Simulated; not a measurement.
# V: structure and electronic structure

Computed with an electronic-structure code (DFT PBE, with the methods named in each step, unless a step's input says otherwise).

## Step 1: The structure to begin with

It takes space group Im-3m (No. 229, cubic). The conventional cell has a = 3.024 Å, b = 3.024 Å, c = 3.024 Å, α = 90.00°, β = 90.00°, γ = 90.00°. V (site symmetry m-3m) has 8 V at 2.62 Å as nearest neighbours.

Structure file:

```
CELL_PARAMETERS angstrom
-1.51200 1.51200 1.51200
1.51200 -1.51200 1.51200
1.51200 1.51200 -1.51200
ATOMIC_POSITIONS crystal
V 0.00000 0.00000 0.00000
```

## Step 2: Relaxed, PAW

The input, input.yaml:

```yaml
crystal:
  lattice:
    - [-1.512, 1.512, 1.512]
    - [1.512, -1.512, 1.512]
    - [1.512, 1.512, -1.512]
  atoms:
    - { symbol: V, position: [0.0, 0.0, 0.0] }
kpoints:
  mp_grid: { grid: [23, 23, 23] }
scf:
  occupations: { method: fermi_dirac, width: 0.05 }
hamiltonian:
  xc: pbe
  pseudopotentials: { kind: paw }
output:
  forces: true
  stress: true
relax:
  f_tol: 0.003
  max_steps: 80
  cell: {}
```

Run with:

```bash
$ dft run input.yaml --threads 1 --pin off --max-ram 3072MiB --backend cpu --events-out ev --progress --plain --runs-dir out
```

What time and memory should one allow on 1 thread of Arm Neoverse V2, shared host?

About 11 s, with a peak of 0.34 GiB.
